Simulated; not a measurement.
**In3Sb: further runs on a relaxed guess**

This session takes a relaxed cell of In3Sb and sets out to compute bands, density of states and charges, tighten the relaxation and compute its phonons.

Computed with an electronic-structure code (DFT PBE, scalar-relativistic, plane waves, PAW, unless a step's input says otherwise).

**1. Starting point**

Symmetry: I4/mmm, No. 139, tetragonal system. The conventional cell has a = 4.954 Å, b = 4.954 Å, c = 9.170 Å, α = 90.00°, β = 90.00°, γ = 90.00°. In (site symmetry -4m2) has 4 Sb at 3.37 to 3.38 Å and 8 In at 3.37 to 3.50 Å in its first shell of neighbours. Around In (site symmetry 4/mmm) lie 8 In at 3.37 to 3.38 Å and 4 Sb at 3.50 Å. Around Sb (site symmetry 4/mmm) lie 12 In at 3.37 to 3.50 Å.

Structure file:

```cif
data_structure
_symmetry_space_group_name_H-M 'P 1'
_symmetry_Int_Tables_number 1
_cell_length_a 5.7703
_cell_length_b 5.7703
_cell_length_c 5.7703
_cell_angle_alpha 129.135
_cell_angle_beta 129.173
_cell_angle_gamma 74.763
_cell_volume 112.54
loop_
_atom_site_label
_atom_site_type_symbol
_atom_site_fract_x
_atom_site_fract_y
_atom_site_fract_z
_atom_site_occupancy
In1 In 0.75002 0.25002 0.50000 1
In2 In 0.24998 0.74998 0.50000 1
In3 In 0.00000 0.00000 0.00000 1
Sb1 Sb 0.50000 0.50000 0.00000 1
```

The cell was relaxed beforehand at this level, from a generated guess; it is a trial structure. At a tolerance of 0.05 Å it has space group I4/mmm (No. 139); it has 28.14 Å³/atom, an uncorrected energy of +0.02 eV/atom over the elements.

**2. Bands, states and charges**

input.yaml

```yaml
crystal:
  lattice:
    - [-2.4780248497, 2.4762801298, 4.5851320577]
    - [2.4780248497, -2.4762801298, 4.5851320577]
    - [2.4780248497, 2.4762801298, -4.5851320577]
  atoms:
    - { symbol: In, position: [0.7500177033, 0.2500177033, 0.5] }
    - { symbol: In, position: [0.2499822967, 0.7499822967, 0.5] }
    - { symbol: In, position: [0.0, 0.0, 0.0] }
    - { symbol: Sb, position: [0.5, 0.5, 0.0] }
basis:
  ecutwfc: 420
kpoints:
  mp_grid: { grid: [14, 14, 14] }
  band_path:
    path:
      - [[0.0, 0.0, 0.0], [0.5, 0.5, -0.5], [0.32291819, 0.67708181, -0.67708181]]
      - [[-0.32291819, 0.32291819, -0.32291819], [0.0, 0.0, 0.0], [-0.32302097, 0.32302097, 0.32302097]]
      - [[0.32302097, 0.67697903, -0.32302097], [0.5, 0.5, -0.5]]
      - [[0.0, 0.0, 0.0], [0.0, 0.5, -0.5], [-0.25, 0.75, -0.25], [0.0, 0.5, 0.0], [0.0, 0.0, 0.0], [-0.5, 0.5, 0.0], [-0.25, 0.75, -0.25]]
    npoints: 14
hamiltonian:
  xc: pbe
scf:
  occupations: { method: gaussian, width: 0.1 }
  n_extra_bands: 10
output:
  forces: true
  stress: true
  eigenvalues: true
  populations: true
  dos: { projected: true, de: 0.02, nscf_kmesh: { grid: [17, 17, 17] } }
  bader: true
  write_density: true
  write_potential: true
  elf: true
  volumetric_format: npy
```

On the command line:

```bash
> dft run input.yaml --threads 1 --pin off --max-ram 2560MiB --backend cpu --events-out ev --progress --plain --runs-dir out
```

The program printed:

```text
Warning: RAYON_NUM_THREADS=1 ignored (pool sized by the plan → 1); use --threads N
scf.n_extra_bands = 10 over 27 filled bands (N_el = 54.0): the run solves 37 bands
Engine: dft, aarch64-unknown-linux-gnu
Pseudopotentials: kind: paw
Pseudopotential: In, paw, valence charge 13, recommended cutoff 420 eV (normal), In.paw
Pseudopotential: Sb, paw, valence charge 15, recommended cutoff 420 eV (normal), Sb.paw
Functional definition: PBE
  parameter kappa = 0.804
  parameter beta = 0.06672455060314922
  exchange = pbe_x(kappa = kappa, mu = beta*pi^2/3)
  correlation = pbe_c(beta = beta)
Crystal: 4 atoms, lattice volume = 112.543 Å³
Basis set: ecut = 420 eV, 2219 PW (Γ), exchange–correlation on 80×80×80 points (8 copies of the dense FFT grid, shifted against one another)
Bands: 37, of which v1, the nominal top of the filled ones, is band 27 counted from 1 (26 counted from 0)
Symmetry: 8 space group operations
Space group: Immm (ITA 71), of the structure as read, at distance tolerance 4.8e-5 Å
k-points: 428 of 2744
Non-local potential: In, projectors of the file, l = 0: 2, l = 1: 2, l = 2: 2, l = 3: 2
Non-local potential: Sb, projectors of the file, l = 0: 2, l = 1: 2, l = 2: 2, l = 3: 2
PAW form: soft (Blöchl's): semilocal exchange-correlation on the pseudo side does not see the compensation charge
PAW one-centre angular grid: In, 590 points (default); XC on 64 Gauss nodes
PAW one-centre angular grid: Sb, 590 points (default); XC on 64 Gauss nodes
Initial density: superposition of atomic densities (neutral atoms: chi_scale 0, normalization atom), corrected by the library's trained network
Initial wavefunctions: pseudopotential atomic-orbital guess
Functional: x = pbe(κ = 0.804, μ = 0.2195149727645171), c = pbe(β = 0.06672455060314922)
SCF iter   1: F=—  HF=-23277.940486 eV  |F-HF|=—  |Δ(HF+E_count)|=         —  Δρ=1.11e-3  dr2=1.36e-3  ethr=1.77e-3  ⟨swp⟩=7.8  Hψ=72240  notcnv=0  defer=296
preconditioner: auto → Kerker (q_TF=auto, 2.414 Å⁻¹)  [metal: Δε(μ)=0.008 eV  Ē_g=15.463 eV  σ=0.100 eV  W_gap=0.05  n_scr=22 (ndim 8)  ℏωp=23.2 eV  f_vac=0.000  D(μ)=1.60/eV (n_scr^D=10)]
SCF iter   2: F=—  HF=-23277.936866 eV  |F-HF|=—  |Δ(HF+E_count)|=   3.62e-3  Δρ=6.34e-4  dr2=7.63e-4  ethr=2.52e-6  ⟨swp⟩=2.0  Hψ=30647  notcnv=0  defer=361
SCF iter   3: F=—  HF=-23277.936823 eV  |F-HF|=—  |Δ(HF+E_count)|=   4.28e-5  Δρ=3.67e-4  dr2=2.96e-4  ethr=1.41e-6  ⟨swp⟩=2.0  Hψ=24166  notcnv=0  defer=361
SCF iter   4: F=—  HF=-23277.936806 eV  |F-HF|=—  |Δ(HF+E_count)|=   1.66e-5  Δρ=1.37e-4  dr2=2.45e-5  ethr=5.48e-7  ⟨swp⟩=2.2  Hψ=18906  notcnv=0  defer=361
SCF iter   5: F=—  HF=-23277.936799 eV  |F-HF|=—  |Δ(HF+E_count)|=   7.72e-6  Δρ=4.70e-5  dr2=3.14e-6  ethr=4.54e-8  ⟨swp⟩=2.0  Hψ=25163  notcnv=0  defer=361
SCF iter   6: F=—  HF=-23277.936798 eV  |F-HF|=—  |Δ(HF+E_count)|=   9.01e-7  Δρ=1.42e-5  dr2=3.36e-7  ethr=5.82e-9  ⟨swp⟩=2.2  Hψ=23167  notcnv=0  defer=361
SCF iter   7: F=-23277.936798 eV  HF=-23277.936798 eV  |F-HF|=7.24e-9  |Δ(HF+E_count)|=   1.11e-7  Δρ=3.08e-6  dr2=1.63e-8  ethr=1.85e-10  ⟨swp⟩=14.5  Hψ=121210  notcnv=0
SCF 1 converged in 7 iterations: F = -23277.936798 eV  dr2 = 1.63e-8
NSCF: frozen V_eff on 158 k-points
NSCF: frozen V_eff on 729 k-points
SCF converged after 7 iterations
Free energy (F): -23277.936798 eV
Harris-Foulkes:  -23277.936798 eV  (|F-HF|=7.24e-9)
Internal energy: -23277.928758 eV  (E = F + TS)
E sigma→0 (E₀):  -23277.932778 eV
Entropy (-TS):   -0.008040 eV (-2.010 meV/atom)
Fermi energy:    9.716618 eV
--- Per-component energies (eV) ---
  E_band       = -260.222518
  E_kinetic    = 927.832202
  E_local      = -4846.323609  (includes V_loc(G=0)·N_el)
  E_nonlocal   = 1459.649881
  E_hartree    = 1990.666728
  E_xc         = -785.928277
  E_vxc        = -395.255302  (∫ρ·V_xc dr)
  E_paw        = -17029.473321  (= ΣΔE_a)
  E_vpaw       = -1387.452868  (= ΣTr[D̂ρ^β])
  E_aug_tail   = 0.000075  (compensation charges beyond the density's cutoff)
  E_ewald      = -4994.352437
  E_smearing   = -0.008040  (= −TS)
  E_closure    = 0.000000  (closes the sum)
  Σ components = -23277.936798   (vs F -23277.936798, Δ=0.00e0)
--- Forces (eV/Å), atoms counted from 1 ---
  atom   1  In     0.00000000     0.00000000    -0.00006021
  atom   2  In     0.00000000     0.00000000     0.00006021
  atom   3  In     0.00000000     0.00000000     0.00000000
  atom   4  Sb     0.00000000     0.00000000     0.00000000
  max |Σ_I F_I| component: 5.21e-29 eV/Å
--- Stress (GPa, compression-positive) ---
       -0.008755       0.000000       0.000000
        0.000000       0.003149       0.000000
        0.000000       0.000000       0.004882
  P = ⅓ Tr σ = -0.0002 GPa (-0.002 kbar)
--- Band table (eV; the first three rows and the last of 428) ---
  k-point 0: bands = ["-19.2923", "-19.2914", "-19.2913", "-19.2859", "-19.2853", "-4.9842", "-4.9363", "-4.9142", "-4.9137", "-4.8888", "-4.8591", "-4.8418", "-4.8417", "-4.7857", "-4.7327", "-4.7121", "-4.6947", "-4.6652", "-4.6647", "-4.6317", "-0.8282", "4.4020", "7.1680", "7.6044", "7.9637", "8.0316", "8.0361", "9.4160", "9.4222", "9.9885", "10.4378", "12.2142", "12.2175", "15.2515", "15.7429", "18.1579", "18.5764"]
  k-point 1: bands = ["-19.2923", "-19.2915", "-19.2914", "-19.2859", "-19.2853", "-4.9779", "-4.9320", "-4.9222", "-4.9121", "-4.8749", "-4.8716", "-4.8466", "-4.8239", "-4.7828", "-4.7331", "-4.7151", "-4.6981", "-4.6705", "-4.6700", "-4.6366", "-0.7752", "4.2956", "7.2003", "7.2779", "7.7624", "7.7875", "8.4514", "8.8558", "9.8892", "10.6994", "10.7460", "11.6022", "12.3348", "15.4736", "16.3739", "17.7785", "17.9935"]
  k-point 2: bands = ["-19.2922", "-19.2915", "-19.2914", "-19.2857", "-19.2853", "-4.9630", "-4.9316", "-4.9172", "-4.9071", "-4.8848", "-4.8585", "-4.8500", "-4.7962", "-4.7762", "-4.7344", "-4.7263", "-4.7069", "-4.6871", "-4.6851", "-4.6451", "-0.6181", "4.0425", "6.7139", "7.2114", "7.2822", "7.6603", "8.3441", "8.9382", "10.7491", "10.8794", "11.3978", "11.7346", "12.7271", "15.6592", "16.7427", "16.8160", "18.0034"]
  k-point 427: bands = ["-19.2923", "-19.2914", "-19.2913", "-19.2860", "-19.2853", "-5.0023", "-5.0020", "-4.9806", "-4.9492", "-4.9090", "-4.8318", "-4.8207", "-4.7585", "-4.7584", "-4.7347", "-4.7179", "-4.6615", "-4.6420", "-4.6417", "-4.6318", "0.0919", "2.2820", "5.2537", "6.5808", "6.5859", "6.8909", "11.3011", "12.4551", "12.4574", "13.6530", "14.2906", "14.4729", "14.4742", "14.8109", "14.8147", "15.0028", "16.4114"]
--- Löwdin populations: 4 sites ---
  site symbol       q [e]
     0     In     13.0456
     1     In     13.0456
     2     In     13.0276
     3     Sb     14.7819
  spilling = 0.001840 (of n_electrons = 54.000000)
--- Bader charges: 4 sites ---
  site symbol  charge [e]  shift [e]
     0     In      0.1400     0.0000
     1     In      0.1400     0.0000
     2     In      0.1237     0.0000
     3     Sb     -0.4037     0.0000
  estimated error of the sums over rays = 2.9e-4 e
```

It took 4.6 min on 1 thread of Arm Neoverse V1, shared host; peak memory 2 GiB.

Site by site:

```csv
atom,Löwdin electrons,Bader charge (e),Bader volume (Å³)
In1,13.05,+0.14,26.5
In2,13.05,+0.14,26.5
In3,13.03,+0.12,26.8
Sb4,14.78,-0.40,32.7
```

From bands.tsv, the levels nearest the Fermi level at the path's corners, in eV from the Fermi level:

```
point  band 24  band 25  band 26  band 27  band 28  band 29  band 30  band 31
    Γ    -2.11    -1.75    -1.69    -1.68    -0.30    -0.29     0.27     0.72
    X    -3.14    -3.13    -2.83     1.58     2.74     2.74     3.94     4.57
   F2    -3.20    -2.31     0.07     0.29     1.32     1.65     1.85     2.11
   Σ0    -3.20    -2.31     0.07     0.29     1.32     1.65     1.85     2.11
    Γ    -2.11    -1.75    -1.69    -1.68    -0.30    -0.29     0.27     0.72
   Y0    -3.19    -2.31     0.07     0.29     1.32     1.64     1.86     2.11
   U0    -3.19    -2.31     0.07     0.29     1.32     1.64     1.86     2.11
    X    -3.14    -3.13    -2.83     1.58     2.74     2.74     3.94     4.57
    Γ    -2.11    -1.75    -1.69    -1.68    -0.30    -0.29     0.27     0.72
    R    -3.77    -1.52    -1.15    -0.83    -0.12     1.27     2.50     3.07
    W    -5.50    -2.31    -1.91    -1.87    -1.87     4.21     4.22     4.23
    S    -3.77    -1.52    -1.14    -0.82    -0.12     1.27     2.51     3.08
    Γ    -2.11    -1.75    -1.69    -1.68    -0.30    -0.29     0.27     0.72
    T    -4.45    -4.01    -3.73     0.76     0.81     1.20     1.84     4.51
    W    -5.50    -2.31    -1.91    -1.87    -1.87     4.21     4.22     4.23
```

States per cell in windows of 1 eV, from dos.tsv and pdos.tsv (zero at the Fermi level):

```csv
from,to,total,In 5s,In 5p,Sb 5p
-8,-7,0.18,0.09,0.06,0.04
-7,-6,1.75,0.80,0.45,0.29
-6,-5,1.24,0.58,0.37,0.18
-5,-4,1.37,0.71,0.43,0.16
-4,-3,1.66,0.69,0.54,0.35
-3,-2,1.68,0.34,0.72,0.56
-2,-1,2.23,0.52,0.81,0.82
-1,0,1.90,0.44,0.74,0.61
0,1,2.17,0.39,1.07,0.60
1,2,2.21,0.26,1.30,0.49
2,3,2.61,0.25,1.65,0.50
3,4,2.67,0.21,1.74,0.48
4,5,2.47,0.16,1.79,0.25
5,6,2.12,0.12,1.52,0.17
```

A further 42 or so states lie below the table's range.

The maps below are laid out on this run's own conventional cell (a, b, c = 4.956, 4.953, 9.170 Å).

Density in a lattice plane of the grid's cell (edges 4.96 and 9.17 Å, at 0.000 of the third edge), which holds In and Sb.

Values in e/Å³, 12 rows by 6 columns:
```
 1.63  0.31  0.09  0.10  0.09  0.32
 0.11  0.10  0.32  1.67  0.32  0.10
 0.05  0.08  1.08 12.38  1.08  0.08
 0.13  0.12  0.32  1.67  0.32  0.12
 1.47  0.38  0.11  0.10  0.11  0.37
21.14  0.99  0.10  0.05  0.10  0.99
 1.47  0.37  0.11  0.10  0.11  0.38
 0.13  0.12  0.32  1.67  0.32  0.12
 0.05  0.08  1.08 12.38  1.08  0.08
 0.11  0.10  0.32  1.67  0.32  0.10
 1.63  0.32  0.09  0.10  0.09  0.31
12.94  1.11  0.08  0.05  0.08  1.11
```
Columns run along the first of these edges and rows up along the second, over one cell in 6 and 12 even steps from the bottom left corner. Atoms in the plane (fractional): In at (0.50, 0.75), In at (0.50, 0.25), In at (0.00, 0.00), Sb at (0.00, 0.50).

ELF in the same plane.

Values, 12 rows by 6 columns:
```
0.26 0.25 0.20 0.23 0.20 0.25
0.28 0.24 0.26 0.25 0.25 0.24
0.10 0.20 0.30 0.00 0.30 0.20
0.39 0.30 0.24 0.25 0.25 0.30
0.29 0.44 0.27 0.23 0.27 0.44
0.00 0.34 0.33 0.07 0.33 0.34
0.29 0.44 0.27 0.23 0.27 0.44
0.39 0.30 0.25 0.25 0.24 0.30
0.10 0.20 0.30 0.00 0.30 0.20
0.28 0.24 0.25 0.25 0.26 0.24
0.26 0.25 0.20 0.23 0.20 0.25
0.00 0.30 0.17 0.07 0.17 0.30
```
Columns run along the first of these edges and rows up along the second, over one cell in 6 and 12 even steps from the bottom left corner. Atoms in the plane (fractional): In at (0.50, 0.75), In at (0.50, 0.25), In at (0.00, 0.00), Sb at (0.00, 0.50).

Both are smooth fields of the valence electrons: close to the nuclei they are not physical.

Outside the cores ELF peaks at 0.51 beside Sb, off the lines to its neighbours, 1.3 Å from Sb.

[end of part 1 of 2]
